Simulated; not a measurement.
# A Ga vacancy in wurtzite GaN, 95 atoms, charge 0, part 2 of 4

unnamed code, PAW. The steps go on from the part before.

### Step 3. HSE06 single point

File in.yaml:

```yaml
crystal:
  lattice:
    - [9.548238, 0.000000, 0.000000]
    - [0.000000, 11.025355, 0.000000]
    - [0.000000, 0.000000, 10.371236]
  atoms:
    - { symbol: Ga, position: [0.166832, 0.083490, 0.249986] }
    - { symbol: Ga, position: [0.165935, 0.082992, 0.749964] }
    - { symbol: Ga, position: [0.999718, 0.333623, 0.250076] }
    - { symbol: Ga, position: [0.999590, 0.333184, 0.749803] }
    - { symbol: Ga, position: [0.499852, 0.082960, 0.249639] }
    - { symbol: Ga, position: [0.499795, 0.082875, 0.750138] }
    - { symbol: Ga, position: [0.334178, 0.333733, 0.249178] }
    - { symbol: Ga, position: [0.331441, 0.332307, 0.747833] }
    - { symbol: Ga, position: [0.166456, 0.583176, 0.249599] }
    - { symbol: Ga, position: [0.166158, 0.583386, 0.750393] }
    - { symbol: Ga, position: [0.999782, 0.833459, 0.249890] }
    - { symbol: Ga, position: [0.999686, 0.833043, 0.750321] }
    - { symbol: Ga, position: [0.832808, 0.083592, 0.250156] }
    - { symbol: Ga, position: [0.833457, 0.083053, 0.749922] }
    - { symbol: Ga, position: [0.665647, 0.333587, 0.249772] }
    - { symbol: Ga, position: [0.667859, 0.332301, 0.747996] }
    - { symbol: Ga, position: [0.499849, 0.582067, 0.249361] }
    - { symbol: Ga, position: [0.499699, 0.584820, 0.748014] }
    - { symbol: Ga, position: [0.333161, 0.832613, 0.249968] }
    - { symbol: Ga, position: [0.332903, 0.833566, 0.750024] }
    - { symbol: Ga, position: [0.833103, 0.583165, 0.249635] }
    - { symbol: Ga, position: [0.833111, 0.583355, 0.750276] }
    - { symbol: Ga, position: [0.666485, 0.832708, 0.250058] }
    - { symbol: Ga, position: [0.666564, 0.833593, 0.749999] }
    - { symbol: Ga, position: [0.999789, 0.167092, 0.499579] }
    - { symbol: Ga, position: [0.999832, 0.166627, 0.000208] }
    - { symbol: Ga, position: [0.334824, 0.165637, 0.500838] }
    - { symbol: Ga, position: [0.333154, 0.166115, 0.999474] }
    - { symbol: Ga, position: [0.166780, 0.418554, 0.501075] }
    - { symbol: Ga, position: [0.166172, 0.416615, 0.999475] }
    - { symbol: Ga, position: [0.999566, 0.666854, 0.500050] }
    - { symbol: Ga, position: [0.999782, 0.666617, 0.000206] }
    - { symbol: Ga, position: [0.665088, 0.166136, 0.500621] }
    - { symbol: Ga, position: [0.666574, 0.166098, 0.999575] }
    - { symbol: Ga, position: [0.499934, 0.416478, 0.997375] }
    - { symbol: Ga, position: [0.331648, 0.665524, 0.500970] }
    - { symbol: Ga, position: [0.332847, 0.666700, 0.999537] }
    - { symbol: Ga, position: [0.165975, 0.916229, 0.500393] }
    - { symbol: Ga, position: [0.166429, 0.916571, 0.000138] }
    - { symbol: Ga, position: [0.831562, 0.418152, 0.500866] }
    - { symbol: Ga, position: [0.833423, 0.416624, 0.999620] }
    - { symbol: Ga, position: [0.667535, 0.665733, 0.500716] }
    - { symbol: Ga, position: [0.666807, 0.666743, 0.999559] }
    - { symbol: Ga, position: [0.499887, 0.915598, 0.499770] }
    - { symbol: Ga, position: [0.499831, 0.916308, 0.000148] }
    - { symbol: Ga, position: [0.833553, 0.916502, 0.500314] }
    - { symbol: Ga, position: [0.833215, 0.916615, 0.000203] }
    - { symbol: N, position: [0.999892, 0.166695, 0.188538] }
    - { symbol: N, position: [0.999793, 0.166664, 0.687987] }
    - { symbol: N, position: [0.333553, 0.166267, 0.187450] }
    - { symbol: N, position: [0.332936, 0.165530, 0.688412] }
    - { symbol: N, position: [0.166472, 0.416830, 0.187417] }
    - { symbol: N, position: [0.165758, 0.417011, 0.688475] }
    - { symbol: N, position: [0.999864, 0.666775, 0.188318] }
    - { symbol: N, position: [0.999694, 0.666613, 0.688264] }
    - { symbol: N, position: [0.666200, 0.166134, 0.187389] }
    - { symbol: N, position: [0.666596, 0.165553, 0.688377] }
    - { symbol: N, position: [0.499981, 0.416432, 0.186661] }
    - { symbol: N, position: [0.499619, 0.416506, 0.706302], spin: 0.25 }
    - { symbol: N, position: [0.332781, 0.666336, 0.187395] }
    - { symbol: N, position: [0.332222, 0.667101, 0.688495] }
    - { symbol: N, position: [0.166650, 0.916592, 0.188349] }
    - { symbol: N, position: [0.166070, 0.916449, 0.688435] }
    - { symbol: N, position: [0.833436, 0.416893, 0.187421] }
    - { symbol: N, position: [0.833701, 0.416981, 0.688459] }
    - { symbol: N, position: [0.666928, 0.666411, 0.187424] }
    - { symbol: N, position: [0.667158, 0.667130, 0.688407] }
    - { symbol: N, position: [0.499822, 0.916095, 0.188372] }
    - { symbol: N, position: [0.499748, 0.916306, 0.688121] }
    - { symbol: N, position: [0.833087, 0.916670, 0.188419] }
    - { symbol: N, position: [0.833438, 0.916483, 0.688400] }
    - { symbol: N, position: [0.166366, 0.082537, 0.438297] }
    - { symbol: N, position: [0.166093, 0.083054, 0.938185] }
    - { symbol: N, position: [0.999651, 0.333846, 0.438377] }
    - { symbol: N, position: [0.999771, 0.333029, 0.937954] }
    - { symbol: N, position: [0.499864, 0.082093, 0.438050] }
    - { symbol: N, position: [0.499729, 0.082821, 0.938093] }
    - { symbol: N, position: [0.317471, 0.325392, 0.432599], spin: 0.25 }
    - { symbol: N, position: [0.332302, 0.332681, 0.937946] }
    - { symbol: N, position: [0.165638, 0.583815, 0.437980] }
    - { symbol: N, position: [0.166133, 0.583307, 0.938180] }
    - { symbol: N, position: [0.999774, 0.833278, 0.438164] }
    - { symbol: N, position: [0.999698, 0.833173, 0.938471] }
    - { symbol: N, position: [0.833667, 0.082715, 0.438375] }
    - { symbol: N, position: [0.833367, 0.083060, 0.938156] }
    - { symbol: N, position: [0.681296, 0.325561, 0.432773], spin: 0.25 }
    - { symbol: N, position: [0.667308, 0.332638, 0.938002] }
    - { symbol: N, position: [0.499477, 0.598787, 0.432499], spin: 0.25 }
    - { symbol: N, position: [0.499750, 0.584079, 0.938050] }
    - { symbol: N, position: [0.332430, 0.833428, 0.438268] }
    - { symbol: N, position: [0.332892, 0.833414, 0.938185] }
    - { symbol: N, position: [0.833587, 0.583748, 0.438046] }
    - { symbol: N, position: [0.833276, 0.583301, 0.938139] }
    - { symbol: N, position: [0.667221, 0.833636, 0.438327] }
    - { symbol: N, position: [0.666542, 0.833451, 0.938195] }
  symmetry: { detect: false }
kpoints:
  mp_grid: { grid: [1, 1, 1], shift: [0.25, 0.25, 0.25] }
hamiltonian:
  xc: hse06
magnetization:
  spin_polarized: true
scf:
  occupations: { method: fermi_dirac, width: 0.01 }
output:
  forces: true
  eigenvalues: true
  populations: true
  eigenstates: { kpoints: [[0.25, 0.25, 0.25]], e_range: [-6.0, 6.0], localisation: true }
```

Run with:

```bash
$ dft run in.yaml --threads 4 --pin off --max-ram 42750MiB --runs-dir r --events-out ev --progress --plain --backend cuda --devices 0, --max-vram 37GiB
```

Log:

```text
Pseudopotentials: kind: paw
Functional definition: HSE06
  parameter a = 0.25
  parameter omega = 0.11/bohr
  exchange = pbe_x - a*pbe_x_sr(omega) + a*exact_x_sr(omega)
  correlation = pbe_c
Crystal: 95 atoms, lattice volume = 1091.808 Å³
Basis set: ecut = 420 eV, 21341 PW (Γ), exchange–correlation on 128×150×144 points (8 copies of the dense FFT grid, shifted against one another)
Bands: 521, of which v1, the nominal top of the filled ones, is band 426 counted from 1 (425 counted from 0)
Symmetry: 1 space group operations
k-points: 1
Non-local potential: Ga, projectors of the file, l = 0: 2, l = 1: 2, l = 2: 3, l = 3: 1
Non-local potential: N, projectors of the file, l = 0: 2, l = 1: 2, l = 2: 1
PAW form: soft (Blöchl's): semilocal exchange-correlation on the pseudo side does not see the compensation charge
PAW frozen core: Ga, regenerated for the run's functional, and the local potential with it (the file was generated under x = pbe(κ = 0.804, μ = 0.2195149727645171), c = pbe(β = 0.06672455060314922))
PAW frozen core: N, regenerated for the run's functional, and the local potential with it (the file was generated under x = pbe(κ = 0.804, μ = 0.2195149727645171), c = pbe(β = 0.06672455060314922))
PAW one-centre angular grid: Ga, 590 points (default); XC on 64 Gauss nodes
PAW one-centre angular grid: N, 110 points (default); XC on 64 Gauss nodes
Initial density: superposition of atomic densities (chi_scale 0.1, normalization cell, long waves kept (reshape's long-wave potential 0.19 eV rms))
Starting moments: Σ|m| = 1 μB on 4 of 95 sites
Initial wavefunctions: pseudopotential atomic-orbital guess
Functional: x = pbe(κ = 0.804, μ = 0.2195149727645171), c = pbe(β = 0.06672455060314922), warm-up for x = pbe(κ = 0.804, μ = 0.2195149727645171) + 0.25 (exact − pbe) at short range (hse, ω = 0.20786987370883472 Å⁻¹), c = pbe(β = 0.06672455060314922); HSE06 as pw.x's `hse` composes it (authors' and Libxc's form: `xc: wpbeh`)
iter 1 solved again at ethr=1.37e-2 eV; its pass at ethr=1.00e-1 eV (dr2=1.17e2 eV) is discarded
SCF iter   1: F=—  HF=-196300.582585 eV  |F-HF|=—  |Δ(HF+E_count)|=         —  Δρ=5.36e-2 (↑5.36e-2 ↓5.33e-2)  dr2=1.17e2  dr2_m=8.06e-1  M=2.796 μB ∫|m|=2.851 μB  β_m=1.00  ethr=1.37e-2  ⟨swp⟩=3.0  Hψ=5123  notcnv=0
preconditioner: auto → none  [insulator: Δε(μ)=0.044 eV  Ē_g=16.831 eV  σ=0.010 eV  W_gap=0.80  n_scr=330 (ndim 8)  ℏωp=32.8 eV  f_vac=0.003  D(μ)=18.32/eV (n_scr^D=90)]
SCF iter   2: F=—  HF=-196271.328368 eV  |F-HF|=—  |Δ(HF+E_count)|=    2.93e1  Δρ=2.36e-2 (↑2.36e-2 ↓2.35e-2)  dr2=1.37e1  dr2_m=1.42e-2  M=3.000 μB ∫|m|=3.167 μB  β_m=0.30  ethr=1.37e-2  ⟨swp⟩=4.0  Hψ=2538  notcnv=0
SCF iter   3: F=—  HF=-196269.887248 eV  |F-HF|=—  |Δ(HF+E_count)|=    1.44e0  Δρ=1.47e-2 (↑1.41e-2 ↓1.47e-2)  dr2=4.49e0  dr2_m=1.94e-2  M=3.000 μB ∫|m|=3.205 μB  β_m=1.00  ethr=1.61e-3  ⟨swp⟩=15.5  Hψ=2708  notcnv=0  defer=6
SCF iter   4: F=—  HF=-196269.594361 eV  |F-HF|=—  |Δ(HF+E_count)|=   2.93e-1  Δρ=9.10e-3 (↑8.82e-3 ↓9.10e-3)  dr2=1.69e0  dr2_m=1.16e-2  M=3.000 μB ∫|m|=3.260 μB  β_m=0.30  ethr=5.27e-4  ⟨swp⟩=20.0  Hψ=2523  notcnv=4
iter 5 solved again at ethr=1.77e-5 eV; its pass at ethr=1.98e-4 eV (dr2=1.51e-1 eV) is discarded
SCF iter   5: F=—  HF=-196269.543571 eV  |F-HF|=—  |Δ(HF+E_count)|=   5.08e-2  Δρ=2.01e-3 (↑1.49e-3 ↓2.01e-3)  dr2=1.67e-1  dr2_m=3.78e-3  M=3.000 μB ∫|m|=3.274 μB  β_m=0.30  ethr=1.77e-5  ⟨swp⟩=7.5  Hψ=4980  notcnv=0  defer=44
SCF iter   6: F=—  HF=-196269.542722 eV  |F-HF|=—  |Δ(HF+E_count)|=   8.49e-4  Δρ=1.38e-3 (↑8.32e-4 ↓1.38e-3)  dr2=5.37e-2  dr2_m=3.53e-3  M=3.000 μB ∫|m|=3.279 μB  β_m=0.30  ethr=1.77e-5  ⟨swp⟩=8.5  Hψ=2578  notcnv=0  defer=2
SCF iter   7: F=—  HF=-196269.547711 eV  |F-HF|=—  |Δ(HF+E_count)|=   4.99e-3  Δρ=5.96e-4 (↑4.78e-4 ↓5.96e-4)  dr2=6.92e-3  dr2_m=6.30e-4  M=3.000 μB ∫|m|=3.288 μB  β_m=1.00  ethr=6.30e-6  ⟨swp⟩=7.5  Hψ=2640  notcnv=0  defer=2
SCF iter   8: F=—  HF=-196269.551057 eV  |F-HF|=—  |Δ(HF+E_count)|=   3.35e-3  Δρ=2.88e-4 (↑2.30e-4 ↓2.88e-4)  dr2=1.45e-3  dr2_m=1.63e-4  M=3.000 μB ∫|m|=3.307 μB  β_m=0.30  ethr=8.13e-7  ⟨swp⟩=8.5  Hψ=2797  notcnv=0  defer=4
[... 8 lines left out ...]
spin-set hold released at iteration 15 (site moments contracting): the magnetisation degrees of freedom join the quasi-Newton model from the next iteration; the mixer history was flushed
[... 1 line left out ...]
SCF 1 stopped early in 16 iterations: F = -196269.554753 eV  dr2 = 9.51e-7
Initial density: handed on by an earlier stage of this run
Starting moments: Σ|m| = 1 μB on 4 of 95 sites; this step starts from the density that it was given
Initial wavefunctions: those handed on with the density
Functional: x = pbe(κ = 0.804, μ = 0.2195149727645171) + 0.25 (exact − pbe) at short range (hse, ω = 0.20786987370883472 Å⁻¹), c = pbe(β = 0.06672455060314922); HSE06 as pw.x's `hse` composes it (authors' and Libxc's form: `xc: wpbeh`)
Exchange kernel: α = 0.2500, screened, ω = 0.2079 Å⁻¹, Wigner–Seitz truncation, v(0) = 917.3980 eV·Å³, q-mesh 1×1×1, nearest image of the exchange supercell L = 9.55 Å, pair-density grid 48×54×50, without the augmentation charges, whose exchange is taken in its separable form (sized by the pseudopotential files, 64×75×72 at the most), smooth part of the exchange summed in real space on grids 64×78 [...]
Frozen-core exchange: fock
[... from here the SCF cycle lines were not kept, up to the last twenty ...]
preconditioner: auto → none  [insulator: Δε(μ)=1.190 eV  Ē_g=19.643 eV  σ=0.010 eV  W_gap=1.00  n_scr=330 (ndim 8)  ℏωp=32.8 eV  f_vac=0.017  D(μ)=0.00/eV (n_scr^D=0)]
hybrid outer 1: dexx = +5.153e-1 eV, tail = 1.38e-3 eV
preconditioner: auto → none  [insulator: Δε(μ)=1.273 eV  Ē_g=19.472 eV  σ=0.010 eV  W_gap=1.00  n_scr=330 (ndim 8)  ℏωp=32.8 eV  f_vac=0.019  D(μ)=0.00/eV (n_scr^D=0)]
[... 4 lines left out ...]
SCF iter   9: F=—  HF=-196292.512223 eV  |F-HF|=—  |Δ(HF+E_count)|=  4.66e-10  Δρ=4.17e-7 (↑4.03e-7 ↓4.17e-7)  dr2=4.34e-9  dr2_m=8.98e-10  M=3.000 μB ∫|m|=3.535 μB  β_m=0.55  ethr=2.44e-12 (applied; sched 1.10e-12)  ⟨swp⟩=5.0  Hψ=2164  notcnv=0  defer=48
SCF iter  10: F=—  HF=-196292.512223 eV  |F-HF|=—  |Δ(HF+E_count)|=  6.98e-10  Δρ=2.41e-7 (↑2.41e-7 ↓2.40e-7)  dr2=2.12e-9  dr2_m=9.29e-11  M=3.000 μB ∫|m|=3.535 μB  β_m=0.51  ethr=2.26e-12 (applied; sched 1.00e-12)  ⟨swp⟩=9.5  Hψ=1911  notcnv=0
SCF iter  11: F=—  HF=-196292.512223 eV  |F-HF|=—  |Δ(HF+E_count)|=  3.78e-10  Δρ=1.65e-7 (↑9.72e-8 ↓1.65e-7)  dr2=4.08e-10  dr2_m=1.35e-10  M=3.000 μB ∫|m|=3.535 μB  β_m=0.53  ethr=2.26e-12 (applied; sched 1.00e-12)  ⟨swp⟩=9.0  Hψ=1909  notcnv=0
SCF iter  12: F=-196292.512223 eV  HF=-196292.512223 eV  |F-HF|=1.16e-10  |Δ(HF+E_count)|=  2.91e-11  Δρ=7.60e-8 (↑4.08e-8 ↓7.60e-8)  dr2=1.00e-10  dr2_m=2.31e-11  M=3.000 μB ∫|m|=3.535 μB  ethr=2.26e-12 (applied; sched 1.00e-12)  ⟨swp⟩=9.0  Hψ=1909  notcnv=0
SCF 3 converged in 12 iterations: F = -196292.512223 eV  dr2 = 1.00e-10
  Residual-converged pass: ⟨swp⟩=3.0  Hψ=1994  notcnv=0  max |occ|·‖R‖ = 2.4e-7 eV (tolerance 2.7e-7 eV)  dr2=1.01e-10  dr2_m=2.67e-11  dr2_onsite=3.06e-11  max |Δocc| = 0.0e0
hybrid outer 2: dexx = +4.050e-5 eV, tail = 5.20e-7 eV, Δε = 4.00e-3 eV (about 9.36e-5 eV left of the loop's levels), ΔF = 1.50e-2 eV/Å (tail 1.62e-3)
SCF iter   1: F=—  HF=-196292.512215 eV  |F-HF|=—  |Δ(HF+E_count)|=         —  Δρ=1.35e-6 (↑1.20e-6 ↓1.35e-6)  dr2=6.36e-8  dr2_m=1.95e-9  M=3.000 μB ∫|m|=3.535 μB  β_m=0.30  ethr=3.06e-10  ⟨swp⟩=20.0  Hψ=3220  notcnv=2
SCF iter   2: F=—  HF=-196292.512215 eV  |F-HF|=—  |Δ(HF+E_count)|=   2.84e-8  Δρ=1.12e-6 (↑9.83e-7 ↓1.12e-6)  dr2=3.24e-8  dr2_m=2.15e-9  M=3.000 μB ∫|m|=3.535 μB  β_m=0.48  ethr=6.66e-12  ⟨swp⟩=6.0  Hψ=2594  notcnv=0  defer=4
SCF iter   3: F=—  HF=-196292.512215 eV  |F-HF|=—  |Δ(HF+E_count)|=  2.33e-10  Δρ=6.62e-7 (↑6.45e-7 ↓6.62e-7)  dr2=1.43e-8  dr2_m=6.31e-10  M=3.000 μB ∫|m|=3.535 μB  β_m=0.44  ethr=3.76e-12  ⟨swp⟩=6.5  Hψ=2504  notcnv=0  defer=3
SCF iter   4: F=—  HF=-196292.512215 eV  |F-HF|=—  |Δ(HF+E_count)|=   5.12e-9  Δρ=3.45e-7 (↑3.22e-7 ↓3.45e-7)  dr2=2.06e-9  dr2_m=3.97e-10  M=3.000 μB ∫|m|=3.535 μB  β_m=0.67  ethr=2.24e-12 (applied; sched 1.57e-12)  ⟨swp⟩=5.0  Hψ=1934  notcnv=0  defer=4
SCF iter   5: F=—  HF=-196292.512215 eV  |F-HF|=—  |Δ(HF+E_count)|=  4.95e-10  Δρ=2.54e-7 (↑1.94e-7 ↓2.54e-7)  dr2=2.63e-9  dr2_m=1.13e-10  M=3.000 μB ∫|m|=3.535 μB  β_m=0.55  ethr=2.26e-12 (applied; sched 1.00e-12)  ⟨swp⟩=9.0  Hψ=1909  notcnv=0
SCF iter   6: F=-196292.512215 eV  HF=-196292.512215 eV  |F-HF|=4.37e-10  |Δ(HF+E_count)|=  5.82e-10  Δρ=1.32e-7 (↑1.14e-7 ↓1.32e-7)  dr2=5.60e-10  dr2_m=2.98e-11  M=3.000 μB ∫|m|=3.535 μB  ethr=4.04e-12 (applied; sched 1.00e-12)  ⟨swp⟩=5.5  Hψ=1901  notcnv=0
SCF 4 converged in 6 iterations: F = -196292.512215 eV  dr2 = 5.60e-10
  Residual-converged pass: ⟨swp⟩=3.0  Hψ=2254  notcnv=0  max |occ|·‖R‖ = 1.9e-7 eV (tolerance 2.7e-7 eV)  dr2=5.86e-10  dr2_m=3.38e-11  dr2_onsite=2.79e-11  max |Δocc| = 0.0e0
hybrid outer 3: dexx = +3.531e-8 eV, tail = 1.79e-9 eV, Δε = 1.32e-4 eV (about 7.61e-6 eV left of the loop's levels), ΔF = 3.63e-4 eV/Å (tail 6.08e-5)
NSCF: frozen V_eff on 1 k-points
this state was not tested for a lower state beside it, because the functional holds exact exchange (a hybrid, or Hartree-Fock), whose exchange loop this test does not read (fock_operator); the stability check (scf.self_checks: high) cannot read this state: a pseudopotential is PAW: the check reads norm-conserving sets alone
hybrid SCF converged: 3 outer / 25 inner (+16 warm-up), last move |dexx| = 3.53e-8 eV, tail = 1.79e-9 eV
Magnetization: 3.0000 μB (427.0000 up, 424.0000 down)
Absolute magnetization: 3.5373 μB (∫|ρ↑−ρ↓|, with the PAW one-centre terms)
Spin contamination: 0.0421 ħ² per cell (⟨S²⟩ above its minimum at these occupations)
Per-site moments (μB) at R_I (Å): [(-0.0001724410636041991, 0.8028072591356876), (-0.00014250459450393523, 0.8018086154074889), (-0.00033811755186564924, 0.8026191867127052), (-0.0002798235766404479, 0.8006361580864948), (1.745349286895894e-5, 0.8020484811909742), (-3.518621648129939e-5, 0.8017552789766699), (0.0008285239411547302, 0.7883671702103838), (0.00033964427008902683, 0.7854759043273456), [...]
Free energy (F): -196292.512215 eV
Harris-Foulkes:  -196292.512215 eV  (|F-HF|=4.37e-10)
Internal energy: -196292.512215 eV  (E = F + TS)
E sigma→0 (E₀):  -196292.512215 eV
Fermi energy:    9.665814 eV
--- Per-component energies (eV) ---
  E_band       = -2320.050400
  E_kinetic    = 11728.647178
  E_local      = -93999.051649  (includes V_loc(G=0)·N_el)
  E_nonlocal   = 22365.990255
  E_hartree    = 43397.088769
  E_xc         = -4915.785433
  E_vxc        = -5096.222539  (∫ρ·V_xc dr)
  E_exx        = -2927.627409  (= α·E_x^exact, valence–valence)
  E_paw        = -98156.039636  (= ΣΔE_a)
  E_vpaw       = -18258.338022  (= ΣTr[D̂ρ^β])
  E_aug_tail   = 0.002496  (compensation charges beyond the density's cutoff)
  E_ewald      = -73789.949317
  E_core_change = 4.212525  (= ΣΔE_core)
  E_smearing   = -0.000000  (= −TS)
  E_closure    = 0.000005  (closes the sum)
  Σ components = -196292.512215   (vs F -196292.512215, Δ=2.91e-11)
--- Forces (eV/Å), atoms counted from 1 ---
  atom   1  Ga    -0.00528888    -0.01863604    -0.00734699
  atom   2  Ga    -0.02508418    -0.01513550    -0.00383794
[... 4 atoms left out ...]
  atom   7  Ga     0.03602261     0.00224789    -0.34292332
  atom   8  Ga    -0.26418578    -0.17041358     0.13331307
[... 6 atoms left out ...]
  atom  15  Ga    -0.03459174     0.00975134    -0.33257255
  atom  16  Ga     0.26924934    -0.16495402     0.11864557
  atom  17  Ga    -0.00084061    -0.06917167    -0.42775007
  atom  18  Ga     0.00373590     0.31027688     0.13476498
[... 8 atoms left out ...]
  atom  27  Ga    -0.01479518    -0.29762965     0.04093976
[... 1 atom left out ...]
  atom  29  Ga    -0.23094367     0.11316003     0.04688246
[... 6 atoms left out ...]
  atom  36  Ga    -0.31156937     0.18313805     0.08473551
[... 5 atoms left out ...]
  atom  42  Ga     0.32049797     0.16853364     0.09188103
[... 16 atoms left out ...]
  atom  59  N      0.01518571     0.00823768    -0.08214440
[... 18 atoms left out ...]
  atom  78  N      0.04084433     0.04762839     0.05781561
[... 7 atoms left out ...]
  atom  86  N     -0.06813496     0.06514650     0.06227198
[... 1 atom left out ...]
  atom  88  N      0.01670726    -0.06391018     0.04702117
[... 7 atoms left out ...]
  max |Σ_I F_I| component: 1.38e-4 eV/Å
--- Band table (eV) ---
  k-point 0 ↑: bands = [... 413 lower levels ..., "7.6100", "7.6239", "7.6558", "7.6924", "7.7252", "7.8197", "7.8980", "7.9824", "8.0572", "8.0851", "8.1242", "8.1515", "8.3969", "8.4941", "12.9179", "14.0455", "14.2378", "14.2849", "14.3445", "14.5246", "14.6196", "14.7365", "14.8804", "14.8970", ... 84 higher levels ...]
  k-point 0 ↓: bands = [... 413 lower levels ..., "7.7120", "7.8372", "7.8764", "7.9874", "8.0450", "8.0923", "8.1302", "8.1618", "8.3926", "8.4857", "9.0293", "10.3023", "10.4441", "10.6063", "12.9691", "14.0935", "14.2903", "14.3264", "14.3677", "14.5368", "14.6343", "14.7699", "14.9043", "14.9135", ... 84 higher levels ...]
--- Löwdin populations: 95 sites ---
  site symbol       q [e]    m [muB]
     0     Ga     12.1701    -0.0019
     1     Ga     12.1696    -0.0006
[... 4 atoms left out ...]
     6     Ga     12.1661    -0.0214
[... 7 atoms left out ...]
    14     Ga     12.1673    -0.0211
[... 2 atoms left out ...]
    17     Ga     12.1661    -0.0231
[... 8 atoms left out ...]
    26     Ga     12.1655    -0.0225
[... 1 atom left out ...]
    28     Ga     12.1673    -0.0236
[... 29 atoms left out ...]
    58      N      5.5903     0.7400
[... 18 atoms left out ...]
    77      N      5.5965     0.7290
[... 7 atoms left out ...]
    85      N      5.6202     0.6697
[... 1 atom left out ...]
    87      N      5.5926     0.7322
[... 7 atoms left out ...]
  spilling = 0.002360 (of n_electrons = 851.000000)
```

Wall time 3.9 min (1 × NVIDIA H100 80GB HBM3 with 4 threads of AMD EPYC 7R13, shared host); peak host memory 4.6 GiB.

At the single k point (¼, ¼, ¼) the filled levels end at 9.029 eV and the empty ones begin at 10.302 eV, a spacing of 1.27 eV.

Frontier states and how far they spread:

| level (eV) | spin | filling | atoms sharing it | main element | its share | largest atom |
| --- | --- | --- | --- | --- | --- | --- |
| -0.54 | down | 1.00 | 58.8 | N | 0.86 | – |
| -0.54 | up | 1.00 | 60.0 | N | 0.86 | – |
| 0.00 | down | 1.00 | 8.6 | N | 0.88 | N86 (0.20) |
| 1.27 | down | 0.00 | 7.3 | N | 0.87 | N86 (0.23) |
| 1.41 | down | 0.00 | 3.9 | N | 0.88 | N88 (0.36) |
| 1.58 | down | 0.00 | 4.9 | N | 0.89 | N78 (0.34) |


Largest Löwdin moments: N59 +0.74, N88 +0.73, N78 +0.73, N86 +0.67, N74 +0.08, N90 +0.04.

[end of part 2 of 4]
